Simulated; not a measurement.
# C₃H₉AlSi: geometry optimisation

Aim: relax C₃H₉AlSi at this level.

Computed with an electronic-structure code. Level: RKS BHLYP-D4/def2-SVP.

### Step 1. The system as given

SMILES `[CH3][Al]1[CH2]C[SiH2]1`, 14 atoms, charge 0, spin multiplicity 1.

Atoms are counted from 1 here; the program's logs count them from 0.

Bond lengths: C1–Al2 1.969 Å, C1–H6 1.110 Å, C1–H7 1.113 Å, C1–H8 1.110 Å, Al2–C3 2.002 Å, Al2–Si5 2.448 Å, C3–C4 1.562 Å, C3–H9 1.116 Å, C3–H10 1.111 Å, C4–Si5 1.945 Å, C4–H11 1.113 Å, C4–H12 1.112 Å, Si5–H13 1.514 Å, Si5–H14 1.511 Å. Angles: Al2–C1–H6 112.7°, Al2–C1–H7 109.4°, Al2–C1–H8 112.2°, H6–C1–H7 107.2°, H6–C1–H8 108.5°, H7–C1–H8 106.5°, C1–Al2–C3 136.3°, C1–Al2–Si5 146.9°, C3–Al2–Si5 76.7°, Al2–C3–C4 97.1°, Al2–C3–H9 106.9°, Al2–C3–H10 122.3°, C4–C3–H9 109.8°, C4–C3–H10 114.3°, H9–C3–H10 105.8°, C3–C4–Si5 104.6°, C3–C4–H11 110.3°, C3–C4–H12 114.1° and more.

Geometry (Å):

```xyz
14
charge 0, multiplicity 1
C    -1.89623    2.02222   -0.20479
Al   -0.49928    0.63467   -0.16390
C     0.75844   -0.11460    1.20229
C     1.00856   -1.48848    0.50246
Si    0.65371   -1.15003   -1.37990
H    -2.27434    2.28042    0.80632
H    -1.47893    2.95431   -0.64800
H    -2.75956    1.72977   -0.83870
H     1.68652    0.50474    1.16277
H     0.49020   -0.19085    2.27780
H     0.25702   -2.23610    0.84112
H     2.00926   -1.92794    0.70949
H     1.92289   -0.71885   -2.08469
H     0.10865   -2.32838   -2.15338
```

### Step 2. Relaxation

input.yaml reads:

```yaml
crystal:
  periodic: [false, false, false]
  atoms:
    - { symbol: C, position_ang: [-1.896233, 2.022223, -0.204792] }
    - { symbol: Al, position_ang: [-0.49928, 0.634674, -0.163895] }
    - { symbol: C, position_ang: [0.758436, -0.114601, 1.202292] }
    - { symbol: C, position_ang: [1.008562, -1.488484, 0.502457] }
    - { symbol: Si, position_ang: [0.653712, -1.150033, -1.379904] }
    - { symbol: H, position_ang: [-2.274343, 2.28042, 0.806319] }
    - { symbol: H, position_ang: [-1.478927, 2.954315, -0.648] }
    - { symbol: H, position_ang: [-2.759565, 1.729771, -0.838697] }
    - { symbol: H, position_ang: [1.686521, 0.504742, 1.162768] }
    - { symbol: H, position_ang: [0.4902, -0.190855, 2.277805] }
    - { symbol: H, position_ang: [0.257017, -2.236105, 0.841121] }
    - { symbol: H, position_ang: [2.009258, -1.927936, 0.709492] }
    - { symbol: H, position_ang: [1.922891, -0.71885, -2.084689] }
    - { symbol: H, position_ang: [0.10865, -2.32838, -2.153379] }
basis:
  gaussian: { orbitals: def2-SVP }
hamiltonian:
  xc: { name: BHLYP }
  dispersion: d4
output:
  forces: true
relax:
  f_tol: 0.003
  max_steps: 120
```

Command:

```
$ dft run input.yaml --threads 1 --pin off --max-ram 2560MiB --backend cpu --events-out ev --progress --plain --runs-dir out
```

Log (excerpt; [...] marks lines left out):

```text
Warning: RAYON_NUM_THREADS=1 ignored (pool sized by the plan → 1); use --threads N
[...]
Functional definition: BHLYP
[...]
1326 factors; integrals over basis functions are off by at most 4.0e-4 eV
[...]
mean field -17722.67017456 eV, -651.2961160577 hartree, gradient 2.9e-5 eV, S^2 0.000000; 0 other end points of the search recorded, 0 dependent functions left out
[...]
reference -17722.67037371 eV, -651.2961233763 hartree; 27, 27 occupied and 96, 96 virtual orbitals, 1326 factors
relax step   1: F+E_penalty+E_count = -17723.05742976 eV  Δ(F+E_penalty+E_count) = +0.000e0 eV  max|allowed force component| = 5.306e-1 eV/Å  Δτ_max = 0.0000 Å  (27 SCF iters, accepted)
[...]
relax step  10: F+E_penalty+E_count = -17723.11058670 eV  Δ(F+E_penalty+E_count) = -7.644e-6 eV  max|allowed force component| = 3.089e-3 eV/Å  Δτ_max = 0.0098 Å  (22 SCF iters, accepted)
[...]
relax step  19: F+E_penalty+E_count = -17723.11074378 eV  Δ(F+E_penalty+E_count) = -1.630e-5 eV  max|allowed force component| = 7.014e-3 eV/Å  Δτ_max = 0.0062 Å  (22 SCF iters, accepted)
[...]
relax step  28: F+E_penalty+E_count = -17723.10671207 eV  Δ(F+E_penalty+E_count) = +4.309e-3 eV  max|allowed force component| = 2.831e-1 eV/Å  Δτ_max = 0.1343 Å  (28 SCF iters, rejected (line search))
[...]
relax step  37: F+E_penalty+E_count = -17723.11118459 eV  Δ(F+E_penalty+E_count) = -2.784e-5 eV  max|allowed force component| = 3.533e-3 eV/Å  Δτ_max = 0.0096 Å  (22 SCF iters, accepted)
[...]
reference -17722.72189404 eV, -651.2980167135 hartree; 27, 27 occupied and 96, 96 virtual orbitals, 1326 factors
Total energy: -17723.11141079 eV, -651.3123311901 hartree
Atom 0 at    -1.861015     2.022376    -0.207949 Å, force     0.002230    -0.000747    -0.000507 eV/Å
Atom 1 at    -0.486362     0.639072    -0.156286 Å, force     0.000289     0.000543    -0.000139 eV/Å
Atom 2 at     0.709146    -0.145115     1.215942 Å, force    -0.000475    -0.000542    -0.000032 eV/Å
Atom 3 at     1.006367    -1.484313     0.483504 Å, force    -0.000487     0.000269    -0.000521 eV/Å
Atom 4 at     0.688674    -1.105245    -1.378926 Å, force     0.000677    -0.000657    -0.000205 eV/Å
Atom 5 at    -2.034079     2.484496     0.768939 Å, force    -0.000597     0.000601    -0.000352 eV/Å
Atom 6 at    -1.585946     2.817262    -0.911517 Å, force    -0.000877    -0.000139    -0.000509 eV/Å
Atom 7 at    -2.814835     1.613125    -0.561176 Å, force    -0.000687     0.000220     0.001621 eV/Å
Atom 8 at     1.620389     0.471483     1.240802 Å, force    -0.000043     0.000062     0.000098 eV/Å
Atom 9 at     0.406194    -0.271172     2.260501 Å, force    -0.000023     0.000077     0.000109 eV/Å
Atom 10 at     0.272688    -2.242762     0.783361 Å, force    -0.000001    -0.000102     0.000052 eV/Å
Atom 11 at     1.993800    -1.899876     0.712016 Å, force    -0.000011    -0.000027    -0.000187 eV/Å
Atom 12 at     1.942938    -0.685501    -2.064771 Å, force    -0.000057     0.000294     0.000624 eV/Å
Atom 13 at     0.128939    -2.242929    -2.155541 Å, force     0.000064     0.000148    -0.000051 eV/Å
Dipole moment:    -0.201089     0.230794     0.126407 e Å
```

Run time: 7.4 min. Hardware: 1 thread of Arm Neoverse N1, shared host; peak memory 0.29 GiB.

Step by step: (not every step is listed) (the energy doesn't fall at every step)

| step | energy from step 1 (eV) | largest force component (eV/Å) |
| --- | --- | --- |
| 1 | 0.0000 | 0.5306 |
| 2 | -0.0488 | 0.1308 |
| 3 | -0.0524 | 0.0521 |
| 4 | -0.0529 | 0.0186 |
| 5 | -0.0529 | 0.0154 |
| 6 | -0.0530 | 0.0044 |
| 7 | -0.0531 | 0.0055 |
| 8 | -0.0531 | 0.0055 |
| 9 | -0.0531 | 0.0049 |
| 11 | -0.0532 | 0.0028 |
| 13 | -0.0532 | 0.0236 |
| 15 | -0.0533 | 0.0116 |
| 17 | -0.0528 | 0.1076 |
| 19 | -0.0533 | 0.0070 |
| 21 | -0.0496 | 0.2474 |
| 23 | -0.0534 | 0.0137 |
| 25 | -0.0535 | 0.0159 |
| 27 | -0.0536 | 0.0081 |
| 29 | -0.0534 | 0.0272 |
| 31 | -0.0536 | 0.0039 |
| 33 | -0.0537 | 0.0063 |
| 34 | -0.0537 | 0.0061 |
| 35 | -0.0537 | 0.0054 |
| 36 | -0.0537 | 0.0045 |
| 37 | -0.0538 | 0.0035 |
| 38 | -0.0538 | 0.0022 |

Bonds that changed most:

| bond | before (Å) | after (Å) | change (Å) |
| --- | --- | --- | --- |
| Si5–H13 | 1.514 | 1.490 | -0.025 |
| Si5–H14 | 1.511 | 1.487 | -0.024 |
| Al2–C3 | 2.002 | 1.982 | -0.021 |
| C1–Al2 | 1.969 | 1.951 | -0.019 |
| C4–Si5 | 1.945 | 1.927 | -0.018 |
| C4–H12 | 1.112 | 1.095 | -0.017 |
| C1–H7 | 1.113 | 1.097 | -0.017 |
| C3–H10 | 1.111 | 1.095 | -0.016 |

### Step 3. What came out

```
             quantity      value
        energy gained  0.0538 eV
root mean square move    0.156 Å
        dipole moment     1.59 D
```

**Reading.** Bond lengths: C1–Al2 1.951 Å, C1–H6 1.094 Å, C1–H7 1.097 Å, C1–H8 1.096 Å, Al2–C3 1.982 Å, Al2–Si5 2.433 Å, C3–C4 1.555 Å, C3–H9 1.101 Å, C3–H10 1.095 Å, C4–Si5 1.927 Å, C4–H11 1.097 Å, C4–H12 1.095 Å, Si5–H13 1.490 Å, Si5–H14 1.487 Å. Angles: Al2–C1–H6 112.8°, Al2–C1–H7 110.7°, Al2–C1–H8 110.9°, H6–C1–H7 107.8°, H6–C1–H8 107.9°, H7–C1–H8 106.4°, C1–Al2–C3 136.4°, C1–Al2–Si5 146.7°, C3–Al2–Si5 76.9°, Al2–C3–C4 97.5°, Al2–C3–H9 107.1°, Al2–C3–H10 122.6°, C4–C3–H9 109.6°, C4–C3–H10 113.8°, H9–C3–H10 105.8°, C3–C4–Si5 104.7°, C3–C4–H11 109.8°, C3–C4–H12 113.6° and more. No frequencies were computed here.
